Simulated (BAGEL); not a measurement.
# A workflow on C2H6AlN (SMILES CC#[N+][AlH3-])

Wanted: the energy (HF/def2-SVP), then the energy (NEVPT2(2,2)/def2-SVP) of C2H6AlN. 

The calculation is run with BAGEL 1.2.2.

2 further runs of the same task are left out: 2 set aside as unsound or not needed.

## 1. The structure to begin with

C2H6AlN: 10 atoms, total charge 0, spin state singlet. SMILES: `CC#[N+][AlH3-]`. The coordinates come from a PBE0-D4/def2-TZVP relaxation.

Bond lengths: C1–C2 1.442 Å, C2–N3 1.143 Å, N3–Al4 2.024 Å, C1–H5 1.091 Å, C1–H6 1.091 Å, C1–H7 1.091 Å, Al4–H8 1.600 Å, Al4–H9 1.600 Å, Al4–H10 1.600 Å. Some angles: C1–C2–N3 180.0°, C2–N3–Al4 179.8°, C2–C1–H5 109.6°, C2–C1–H6 109.7°, C2–C1–H7 109.6°, N3–Al4–H8 99.2°, N3–Al4–H9 99.2°, N3–Al4–H10 99.2°, H5–C1–H6 109.3°, H5–C1–H7 109.3°.

## 2. The energy at HF/def2-SVP (density fitting with svp-jkfit) (run 1)

hf.json reads:

```json
{ "bagel" : [

{
  "title" : "molecule",
  "basis" : "svp",
  "df_basis" : "svp-jkfit",
  "angstrom" : true,
  "geometry" : [
    { "atom" : "C", "xyz" : [      -0.999522,       1.544286,      -1.216620 ] },
    { "atom" : "C", "xyz" : [      -0.344522,       0.533486,      -0.424420 ] },
    { "atom" : "N", "xyz" : [       0.175278,      -0.267714,       0.203980 ] },
    { "atom" : "Al", "xyz" : [       1.099578,      -1.682314,       1.317880 ] },
    { "atom" : "H", "xyz" : [      -1.498922,       2.258486,      -0.560020 ] },
    { "atom" : "H", "xyz" : [      -1.738400,       1.077100,      -1.869700 ] },
    { "atom" : "H", "xyz" : [      -0.261122,       2.068986,      -1.825020 ] },
    { "atom" : "H", "xyz" : [       0.538078,      -2.991114,       0.588580 ] },
    { "atom" : "H", "xyz" : [       0.490978,      -1.317114,       2.751980 ] },
    { "atom" : "H", "xyz" : [       2.621278,      -1.275314,       1.036180 ] }
  ]
},

{ "title" : "hf" },

{ "title" : "print", "file" : "orbitals.molden", "orbitals" : true }

]}
```

Command:

```console
$ BAGEL_NUM_THREADS=1 BAGEL hf.json > hf.out
```

Log:

```text
* using 1 threads per process

  ===============================================================
  ===============================================================

  *** Geometry ***

  { "atom" : "C", "xyz" : [     -1.888823,      2.918278,     -2.299079 ] },
  { "atom" : "C", "xyz" : [     -0.651052,      1.008142,     -0.802038 ] },
  { "atom" : "N", "xyz" : [      0.331227,     -0.505906,      0.385466 ] },
  { "atom" : "Al", "xyz" : [      2.077901,     -3.179113,      2.490432 ] },
  { "atom" : "H", "xyz" : [     -2.832552,      4.267920,     -1.058284 ] },
  { "atom" : "H", "xyz" : [     -3.285100,      2.035424,     -3.533221 ] },
  { "atom" : "H", "xyz" : [     -0.493449,      3.909817,     -3.448788 ] },
  { "atom" : "H", "xyz" : [      1.016820,     -5.652386,      1.112255 ] },
  { "atom" : "H", "xyz" : [      0.927814,     -2.488985,      5.200489 ] },
  { "atom" : "H", "xyz" : [      4.953498,     -2.409994,      1.958096 ] },

  Number of auxiliary basis functions:      463

  Since a DF basis is specified, we compute 2- and 3-index integrals:
    o Being stored without compression. Storage requirement is 0.030 GB

  Number of basis functions:       90
  Number of electrons      :       38

    * METHOD: MOLECULE                             0.22

  *** RHF ***

  === Nuclear Repulsion ===
   131.5844116646

      * DIIS with orbital gradients will be used.

  === RHF iteration (svp) ===
      0       -375.27754581          0.01306484           0.06
      1       -375.35858147          0.01057637           0.06
      2       -375.40948120          0.00188313           0.06
      3       -375.41209539          0.00050374           0.06
      4       -375.41225290          0.00008682           0.06
      5       -375.41226131          0.00002126           0.06
      6       -375.41226172          0.00000580           0.06
      7       -375.41226174          0.00000119           0.06
      8       -375.41226174          0.00000025           0.06
      9       -375.41226174          0.00000010           0.06
     10       -375.41226174          0.00000003           0.06
     11       -375.41226174          0.00000000           0.06
    * SCF iteration converged.

    * Permanent dipole moment:
           (    1.605457,    -2.466379,     1.937927) a.u.

    * METHOD: HF                                   0.84

    * METHOD: PRINT                                0.02

  ===============================================================
```

Run time: 1.2 s. Hardware: 1 thread of Arm Neoverse V1, shared host; peak memory 0.15 GiB.

## 3. The energy at NEVPT2(2,2)/def2-SVP (density fitting with svp-jkfit) (run 2)

input.json reads:

```json
{ "bagel" : [

{
  "title" : "molecule",
  "basis" : "svp",
  "df_basis" : "svp-jkfit",
  "angstrom" : true,
  "geometry" : [
    { "atom" : "C", "xyz" : [      -0.999522,       1.544286,      -1.216620 ] },
    { "atom" : "C", "xyz" : [      -0.344522,       0.533486,      -0.424420 ] },
    { "atom" : "N", "xyz" : [       0.175278,      -0.267714,       0.203980 ] },
    { "atom" : "Al", "xyz" : [       1.099578,      -1.682314,       1.317880 ] },
    { "atom" : "H", "xyz" : [      -1.498922,       2.258486,      -0.560020 ] },
    { "atom" : "H", "xyz" : [      -1.738400,       1.077100,      -1.869700 ] },
    { "atom" : "H", "xyz" : [      -0.261122,       2.068986,      -1.825020 ] },
    { "atom" : "H", "xyz" : [       0.538078,      -2.991114,       0.588580 ] },
    { "atom" : "H", "xyz" : [       0.490978,      -1.317114,       2.751980 ] },
    { "atom" : "H", "xyz" : [       2.621278,      -1.275314,       1.036180 ] }
  ]
},

{ "title" : "hf" },

{ "title" : "nevpt2", "nstate" : 1, "nact" : 2, "nclosed" : 18, "active" : [14, 22], "maxiter" : 200, "natocc" : true, "ncore" : 8 },

{ "title" : "print", "file" : "orbitals.molden", "orbitals" : true }

]}
```

Command:

```console
$ BAGEL_NUM_THREADS=1 BAGEL input.json > input.out
```

Log:

```text
* using 1 threads per process

  ===============================================================
  ===============================================================

  *** Geometry ***

  { "atom" : "C", "xyz" : [     -1.888823,      2.918278,     -2.299079 ] },
  { "atom" : "C", "xyz" : [     -0.651052,      1.008142,     -0.802038 ] },
  { "atom" : "N", "xyz" : [      0.331227,     -0.505906,      0.385466 ] },
  { "atom" : "Al", "xyz" : [      2.077901,     -3.179113,      2.490432 ] },
  { "atom" : "H", "xyz" : [     -2.832552,      4.267920,     -1.058284 ] },
  { "atom" : "H", "xyz" : [     -3.285100,      2.035424,     -3.533221 ] },
  { "atom" : "H", "xyz" : [     -0.493449,      3.909817,     -3.448788 ] },
  { "atom" : "H", "xyz" : [      1.016820,     -5.652386,      1.112255 ] },
  { "atom" : "H", "xyz" : [      0.927814,     -2.488985,      5.200489 ] },
  { "atom" : "H", "xyz" : [      4.953498,     -2.409994,      1.958096 ] },

  Number of auxiliary basis functions:      463

  Since a DF basis is specified, we compute 2- and 3-index integrals:
    o Being stored without compression. Storage requirement is 0.030 GB

  Number of basis functions:       90
  Number of electrons      :       38

    * METHOD: MOLECULE                             0.22

  *** RHF ***

  === Nuclear Repulsion ===
   131.5844116646

      * DIIS with orbital gradients will be used.

  === RHF iteration (svp) ===
      0       -375.27754581          0.01306484           0.06
      1       -375.35858147          0.01057637           0.06
      2       -375.40948120          0.00188313           0.06
      3       -375.41209539          0.00050374           0.06
      4       -375.41225290          0.00008682           0.06
      5       -375.41226131          0.00002126           0.06
      6       -375.41226172          0.00000580           0.06
      7       -375.41226174          0.00000119           0.06
      8       -375.41226174          0.00000025           0.06
      9       -375.41226174          0.00000010           0.06
     10       -375.41226174          0.00000003           0.06
     11       -375.41226174          0.00000000           0.06
    * SCF iteration converged.

    * Permanent dipole moment:
           (    1.605457,    -2.466379,     1.937927) a.u.

    * METHOD: HF                                   0.83

    * freezing 8 orbitals
  ---------------------------
      CASSCF calculation
  ---------------------------

    ==== Active orbitals : =====
         Orbital 14
         Orbital 22
    ============================

    * nstate   :      1
    * nclosed  :     18
    * nact     :      2
    * nvirt    :     70
  === CASSCF iteration (svp) ===

    * Using the second-order algorithm

      0  0      -375.41233672     1.92e-05      0.02

      1  0      -375.41259368     5.98e-05      0.27

      2  0      -375.41511983     3.84e-04      0.26

      3  0      -375.42558086     5.85e-04      0.26

      4  0      -375.42748238     1.43e-04      0.31

      5  0      -375.42753140     2.47e-05      0.32

      6  0      -375.42753210     4.35e-06      0.31

      7  0      -375.42753211     9.10e-07      0.32

      8  0      -375.42753211     2.08e-07      0.33

      9  0      -375.42753211     4.84e-08      0.32

     10  0      -375.42753211     1.12e-08      0.28

     11  0      -375.42753211     2.60e-09      0.24

    * Second-order optimization converged. *

     guess   0:   closed 1.                   open ..

  === FCI iteration ===

      0  0      -375.41208728     8.38e-02      0.00
      1  0      -375.42752653     1.21e-03      0.00
      2  0 *    -375.42753211     1.61e-15      0.00

     * ci vector, state   0, <S^2> = 0.0000
       2.     0.9957805829
       .2    -0.0917661742

  === DF-NEVPT2 calculation ===

    * 3-index integral transformation done
    * assembly done

      NEVPT2 correlation energy:   -0.4858693219      0.20

          (+0)     -0.4323541309
          (+0)'    -0.0137968596
          (+1)     -0.0036269085
          (+1)'    -0.0000000000
          (+2)     -0.0001453458
          (-1)     -0.0262189382
          (-1)'     0.0000000000
          (-2)     -0.0097271391

      NEVPT2 total energy:       -375.9134014298

    * METHOD: NEVPT2                               3.67

    * METHOD: PRINT                                0.02

  ===============================================================
```

Run time: 5.1 s. Hardware: 1 thread of Arm Neoverse V1, shared host; peak memory 0.15 GiB.

## 4. Results

```
                                 quantity          value
         run 1, HF/def2-SVP: total energy  -375.41226 Eh
        run 1, HF/def2-SVP: dipole moment         8.96 D
          run 1, HF/def2-SVP: HOMO energy      -10.17 eV
          run 1, HF/def2-SVP: LUMO energy        3.34 eV
        run 1, HF/def2-SVP: HOMO–LUMO gap       13.51 eV
run 2, NEVPT2(2,2)/def2-SVP: total energy  -375.91340 Eh
```
